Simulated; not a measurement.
**A two-dimensional sheet of Zr₂CCl₂ of the M2XT2-fcc type: a line through a two-coordinate scan**

How does the energy of a two-dimensional sheet of Zr₂CCl₂ of the M2XT2-fcc type (5 atoms in the cell) vary with lattice constant a of the sheet (both vectors scaled alike), at thickness: height of Cl4 above Cl5, all heights scaled alike = 5.871 Å?

Computed with an electronic-structure code (DFT PBE+D3(BJ), scalar-relativistic, plane waves, PAW, unless a step's input says otherwise).

18 further runs of the same task are left out: 18 set aside as unsound or not needed.

## 1. The structure to begin with

It takes space group P-3m1 (No. 164, trigonal). The conventional cell has a = 3.274 Å, b = 3.274 Å, c = 36.362 Å, α = 90.00°, β = 90.00°, γ = 120.00°. Around Zr (site symmetry 3m) lie 3 C at 2.23 Å and 3 Cl at 2.58 Å. C (site symmetry -3m) is surrounded by 6 Zr at 2.23 Å. Cl (site symmetry 3m) has 3 Zr at 2.58 Å as nearest neighbours.

Coordinates:

```
Zr C Cl
1.0
     3.27400    0.00000    0.00000
    -1.63700    2.83537    0.00000
     0.00000    0.00000   36.36168
Zr C Cl
2 1 2
Direct
  0.33333 0.66667 0.49985
  0.66667 0.33333 0.43520
  0.00000 0.00000 0.46753
  0.66667 0.33333 0.54826
  0.33333 0.66667 0.38679
```

This is the geometry of the first run shown, built on a cell relaxed beforehand with the same method.

## 2. The scan

Atoms count from 1 in the order of the input.

The lattice constant and the thickness of a sheet are varied, nothing relaxed.

- lattice constant a of the sheet (both vectors scaled alike): 7 values from 3.274 to 3.547 Å
- thickness: height of Cl4 above Cl5, all heights scaled alike: 7 values from 5.664 to 6.285 Å

Nothing else is relaxed. Points are written as (first, second).

## 3. The run at (3.274 Å, 5.871 Å)

Along c the cell is not periodic, so the sheet has no images above or below.

The input, input.yaml:

```yaml
crystal:
  lattice:
    - [3.274, 0.0, 0.0]
    - [-1.637, 2.835367172, 0.0]
    - [0.0, 0.0, 36.3616797528]
  atoms:
    - { symbol: Zr, position: [0.3333333333, 0.6666666667, 0.4998502566] }
    - { symbol: Zr, position: [0.6666666667, 0.3333333333, 0.4352000555] }
    - { symbol: C, position: [0.0, 0.0, 0.467525156] }
    - { symbol: Cl, position: [0.6666666667, 0.3333333333, 0.5482557499] }
    - { symbol: Cl, position: [0.3333333333, 0.6666666667, 0.3867945622] }
  periodic: [true, true, false]
basis:
  ecutwfc: 420
kpoints:
  mp_grid: { grid: [12, 12, 1] }
hamiltonian:
  xc: pbe
  dispersion: d3bj
scf:
  occupations: { method: gaussian, width: 0.1 }
output:
  forces: true
  stress: true
  eigenvalues: true
```

Started as:

```bash
$ dft run input.yaml --threads 1 --pin off --max-ram 3072MiB --backend cpu --events-out ev --progress --plain --runs-dir out
```

The program printed, cut to the lines that bear on the results:

```text
Warning: RAYON_NUM_THREADS=1 ignored (pool sized by the plan → 1); use --threads N
[...]
Pseudopotentials: kind: paw
Pseudopotential: Zr, paw, valence charge 12, recommended cutoff 420 eV (normal), Zr.paw
Pseudopotential: C, paw, valence charge 4, recommended cutoff 420 eV (normal), C.paw
Pseudopotential: Cl, paw, valence charge 7, recommended cutoff 420 eV (normal), Cl.paw
Functional definition: PBE
[...]
Crystal: 5 atoms, lattice volume = 337.545 Å³
Basis set: ecut = 420 eV, 6733 PW (Γ), exchange–correlation on 48×48×500 points (8 copies of the dense FFT grid, shifted against one another)
Bands: 26, of which v1, the nominal top of the filled ones, is band 21 counted from 1 (20 counted from 0)
Symmetry: 12 space group operations
Space group: P-3m1 (ITA 164), of the structure as read, at distance tolerance 7.0e-5 Å
k-points: 19 of 144
[...]
SCF iter   1: F=—  HF=-10786.230778 eV  |F-HF|=—  |Δ(HF+E_count)|=         —  Δρ=2.55e-3  dr2=1.05e-1  ethr=1.77e-3  ⟨swp⟩=11.4  Hψ=3666  notcnv=0
[...]
SCF iter   8: F=-10786.213546 eV  HF=-10786.213546 eV  |F-HF|=2.75e-8  |Δ(HF+E_count)|=   3.18e-7  Δρ=2.04e-6  dr2=1.32e-8  ethr=2.38e-10  ⟨swp⟩=15.3  Hψ=3244  notcnv=0
[...]
SCF converged after 8 iterations
Free energy (F): -10786.213546 eV
[...]
E sigma→0 (E₀):  -10786.211396 eV
Entropy (-TS):   -0.004299 eV (-0.860 meV/atom)
Fermi energy:    -4.143111 eV
[...]
--- Forces (eV/Å), atoms counted from 1 ---
  atom   1  Zr     0.00000000     0.00000000     0.77696202
  atom   2  Zr    -0.00000000    -0.00000000    -0.77696202
  atom   3  C      0.00000000     0.00000000     0.00000000
  atom   4  Cl     0.00000000    -0.00000000     0.82424656
  atom   5  Cl    -0.00000000     0.00000000    -0.82424656
[...]
--- 2D stress c σ (N/m, compression-positive) ---
       14.660040       0.000000       0.000000
        0.000000      14.660040       0.000000
        0.000000       0.000000       0.000000
  P = ½ c Tr σ = 14.6600 N/m
--- Band table (eV; the first three rows and the last of 19) ---
  k-point 0: bands = ["-53.1314", "-52.9751", "-31.8433", "-30.9952", "-30.9174", "-30.9174", "-30.7950", "-30.7950", "-21.6889", "-21.5956", "-15.0607", "-11.1302", "-9.8501", "-8.7837", "-8.7837", "-8.0987", "-8.0890", "-8.0890", "-6.8093", "-6.8093", "-4.0281", "-4.0281", "-3.7836", [...]
[...]
```

Run time: 9.9 s. Hardware: 1 thread of Arm Neoverse V2, shared host; peak memory 0.56 GiB.

Read from this run: work function 4.14 eV.

## 4. The run at (3.319 Å, 5.871 Å)

Changes to input.yaml since step 3:

```diff
@@ -2,4 +2,4 @@
   lattice:
-    - [3.274, 0.0, 0.0]
-    - [-1.637, 2.835367172, 0.0]
+    - [3.319, 0.0, 0.0]
+    - [-1.6595, 2.8743383152, 0.0]
     - [0.0, 0.0, 36.3616797528]
```

Started as:

```bash
$ dft run input.yaml --threads 1 --pin off --max-ram 3072MiB --backend cpu --events-out ev --progress --plain --runs-dir out
```

The program printed, cut to the lines that bear on the results:

```text
[...]
SCF converged after 7 iterations
Free energy (F): -10786.408246 eV
[...]
E sigma→0 (E₀):  -10786.406161 eV
Entropy (-TS):   -0.004170 eV (-0.834 meV/atom)
Fermi energy:    -4.175634 eV
[...]
--- Forces (eV/Å), atoms counted from 1 ---
  atom   1  Zr     0.00000000     0.00000000     0.57939084
  atom   2  Zr    -0.00000000    -0.00000000    -0.57939084
  atom   3  C     -0.00000000     0.00000000     0.00000000
  atom   4  Cl     0.00000000    -0.00000000     0.62729295
  atom   5  Cl    -0.00000000     0.00000000    -0.62729295
[...]
--- 2D stress c σ (N/m, compression-positive) ---
        9.725942      -0.000000       0.000000
        0.000000       9.725942       0.000000
        0.000000       0.000000       0.000000
  P = ½ c Tr σ = 9.7259 N/m
--- Band table (eV; the first three rows and the last of 19) ---
  k-point 0: bands = ["-53.2471", "-53.1022", "-31.8943", "-31.1062", "-31.0607", "-31.0607", "-30.9396", "-30.9396", "-21.6339", "-21.5508", "-15.0626", "-11.0591", "-9.8192", "-8.8222", "-8.8222", "-8.1860", "-8.1860", "-8.0219", "-6.8683", "-6.8683", "-4.1104", "-4.1104", "-3.7085", [...]
[...]
```

It took 10 s on 1 thread of Arm Neoverse V2, shared host; peak memory 0.57 GiB.

This gives work function 4.18 eV.

## 5. Grid point (3.365 Å, 5.871 Å)

Changes to input.yaml since step 4:

```diff
@@ -2,4 +2,4 @@
   lattice:
-    - [3.319, 0.0, 0.0]
-    - [-1.6595, 2.8743383152, 0.0]
+    - [3.365, 0.0, 0.0]
+    - [-1.6825, 2.9141754837, 0.0]
     - [0.0, 0.0, 36.3616797528]
```

Started as:

```bash
$ dft run input.yaml --threads 1 --pin off --max-ram 3072MiB --backend cpu --events-out ev --progress --plain --runs-dir out
```

The program printed, cut to the lines that bear on the results:

```text
[...]
SCF converged after 7 iterations
Free energy (F): -10786.531723 eV
[...]
E sigma→0 (E₀):  -10786.529643 eV
Entropy (-TS):   -0.004158 eV (-0.832 meV/atom)
Fermi energy:    -4.216566 eV
[...]
--- Forces (eV/Å), atoms counted from 1 ---
  atom   1  Zr    -0.00000000     0.00000000     0.39879260
  atom   2  Zr     0.00000000    -0.00000000    -0.39879260
  atom   3  C     -0.00000000     0.00000000     0.00000000
  atom   4  Cl     0.00000000    -0.00000000     0.44328741
  atom   5  Cl    -0.00000000     0.00000000    -0.44328741
[...]
--- 2D stress c σ (N/m, compression-positive) ---
        5.232945       0.000000       0.000000
        0.000000       5.232945       0.000000
        0.000000       0.000000       0.000000
  P = ½ c Tr σ = 5.2329 N/m
--- Band table (eV; the first three rows and the last of 19) ---
  k-point 0: bands = ["-53.3683", "-53.2342", "-31.9542", "-31.2233", "-31.2049", "-31.2049", "-31.0853", "-31.0853", "-21.5803", "-21.5062", "-15.0586", "-10.9859", "-9.7862", "-8.8595", "-8.8595", "-8.2760", "-8.2760", "-7.9455", "-6.9203", "-6.9203", "-4.1943", "-4.1943", "-3.6448", [...]
[...]
```

Run time: 9.7 s. Hardware: 1 thread of Arm Neoverse V2, shared host; peak memory 0.56 GiB.

This gives work function 4.22 eV.

## 6. Variant: occupations.method methfessel_paxton, n_extra_bands 32

Changes to input.yaml since step 5:

```diff
@@ -20,6 +20,7 @@
 scf:
-  occupations: { method: gaussian, width: 0.1 }
+  occupations: { method: methfessel_paxton, width: 0.1 }
+  n_extra_bands: 32
 output:
   forces: true
+  eigenvalues: true
   stress: true
-  eigenvalues: true
```

Started as:

```bash
$ dft run input.yaml --threads 1 --pin off --max-ram 3072MiB --backend cpu --events-out ev --progress --plain --runs-dir out
```

The program printed, cut to the lines that bear on the results:

```text
Warning: RAYON_NUM_THREADS=1 ignored (pool sized by the plan → 1); use --threads N
scf.n_extra_bands = 32 over 21 filled bands (N_el = 42.0): the run solves 53 bands
[...]
Pseudopotentials: kind: paw
Pseudopotential: Zr, paw, valence charge 12, recommended cutoff 420 eV (normal), Zr.paw
Pseudopotential: C, paw, valence charge 4, recommended cutoff 420 eV (normal), C.paw
Pseudopotential: Cl, paw, valence charge 7, recommended cutoff 420 eV (normal), Cl.paw
Functional definition: PBE
[...]
Crystal: 5 atoms, lattice volume = 356.570 Å³
Basis set: ecut = 420 eV, 7033 PW (Γ), exchange–correlation on 48×48×500 points (8 copies of the dense FFT grid, shifted against one another)
Bands: 53, of which v1, the nominal top of the filled ones, is band 21 counted from 1 (20 counted from 0)
Symmetry: 12 space group operations
Space group: P-3m1 (ITA 164), of the structure as read, at distance tolerance 7.1e-5 Å
[...]
an eigenvalue changed by more than its tolerance at an iteration that met the thresholds in force, so the SCF went on 1 time: the last check found none over its tolerance
Free energy (F): -10786.529530 eV
[...]
E sigma→0 (E₀):  -10786.529657 eV
Entropy (-TS):   0.000509 eV (0.102 meV/atom)
Fermi energy:    -4.199161 eV
[...]
--- Forces (eV/Å), atoms counted from 1 ---
  atom   1  Zr    -0.00000000     0.00000000     0.39493434
  atom   2  Zr     0.00000000    -0.00000000    -0.39493434
  atom   3  C      0.00000000     0.00000000     0.00000000
  atom   4  Cl     0.00000000    -0.00000000     0.44358869
  atom   5  Cl    -0.00000000     0.00000000    -0.44358869
[...]
--- 2D stress c σ (N/m, compression-positive) ---
        5.232436      -0.000000       0.000000
        0.000000       5.232436       0.000000
        0.000000       0.000000       0.000000
  P = ½ c Tr σ = 5.2324 N/m
--- Band table (eV; the first three rows and the last of 19) ---
[...]
  ° read free of the cell's end (the report's vacuum.weakly_bound_levels)
```

Run time: 24 s. Hardware: 1 thread of Arm Neoverse V2, shared host; peak memory 0.68 GiB.

```
    run     ending       energy change  gap (eV)  force (eV/Å)  cycles   time
 step 5  converged                   0      0.00          0.44       7  9.7 s
variant  converged  0.0 meV/atom (σ→0)      0.00          0.44       8   24 s
```

Changing the smearing and band count leaves the energy as it was (0.0 meV/atom). Cost: 8 SCF cycles against 7, 24 s against 9.7 s.

## 7. The run at (3.410 Å, 5.871 Å)

Changes to input.yaml since step 5:

```diff
@@ -2,4 +2,4 @@
   lattice:
-    - [3.365, 0.0, 0.0]
-    - [-1.6825, 2.9141754837, 0.0]
+    - [3.41, 0.0, 0.0]
+    - [-1.705, 2.9531466269, 0.0]
     - [0.0, 0.0, 36.3616797528]
```

Started as:

```bash
$ dft run input.yaml --threads 1 --pin off --max-ram 3072MiB --backend cpu --events-out ev --progress --plain --runs-dir out
```

The program printed, cut to the lines that bear on the results:

```text
Warning: RAYON_NUM_THREADS=1 ignored (pool sized by the plan → 1); use --threads N
[...]
Pseudopotentials: kind: paw
Pseudopotential: Zr, paw, valence charge 12, recommended cutoff 420 eV (normal), Zr.paw
Pseudopotential: C, paw, valence charge 4, recommended cutoff 420 eV (normal), C.paw
Pseudopotential: Cl, paw, valence charge 7, recommended cutoff 420 eV (normal), Cl.paw
Functional definition: PBE
[...]
Crystal: 5 atoms, lattice volume = 366.170 Å³
Basis set: ecut = 420 eV, 7165 PW (Γ), exchange–correlation on 48×48×500 points (8 copies of the dense FFT grid, shifted against one another)
Bands: 26, of which v1, the nominal top of the filled ones, is band 21 counted from 1 (20 counted from 0)
Symmetry: 12 space group operations
Space group: P-3m1 (ITA 164), of the structure as read, at distance tolerance 7.2e-5 Å
k-points: 19 of 144
[...]
SCF iter   1: F=—  HF=-10786.593954 eV  |F-HF|=—  |Δ(HF+E_count)|=         —  Δρ=1.96e-3  dr2=5.65e-2  ethr=1.77e-3  ⟨swp⟩=10.6  Hψ=3495  notcnv=0
[...]
SCF iter   7: F=-10786.585082 eV  HF=-10786.585082 eV  |F-HF|=8.93e-8  |Δ(HF+E_count)|=   4.67e-7  Δρ=2.22e-6  dr2=1.29e-8  ethr=2.38e-10  ⟨swp⟩=15.2  Hψ=3299  notcnv=0
[...]
SCF converged after 7 iterations
Free energy (F): -10786.585082 eV
[...]
E sigma→0 (E₀):  -10786.582995 eV
Entropy (-TS):   -0.004175 eV (-0.835 meV/atom)
Fermi energy:    -4.263365 eV
[...]
--- Forces (eV/Å), atoms counted from 1 ---
  atom   1  Zr     0.00000000    -0.00000000     0.24030551
  atom   2  Zr    -0.00000000     0.00000000    -0.24030551
  atom   3  C     -0.00000000    -0.00000000     0.00000000
  atom   4  Cl     0.00000000     0.00000000     0.27908690
  atom   5  Cl    -0.00000000    -0.00000000    -0.27908690
[...]
--- 2D stress c σ (N/m, compression-positive) ---
        1.327919       0.000000       0.000000
        0.000000       1.327919       0.000000
        0.000000       0.000000       0.000000
  P = ½ c Tr σ = 1.3279 N/m
--- Band table (eV; the first three rows and the last of 19) ---
[... band rows left out ...]
[...]
```

Run time: 10 s. Hardware: 1 thread of Arm Neoverse V2, shared host; peak memory 0.56 GiB.

This gives work function 4.26 eV.

[end of part 1 of 2]
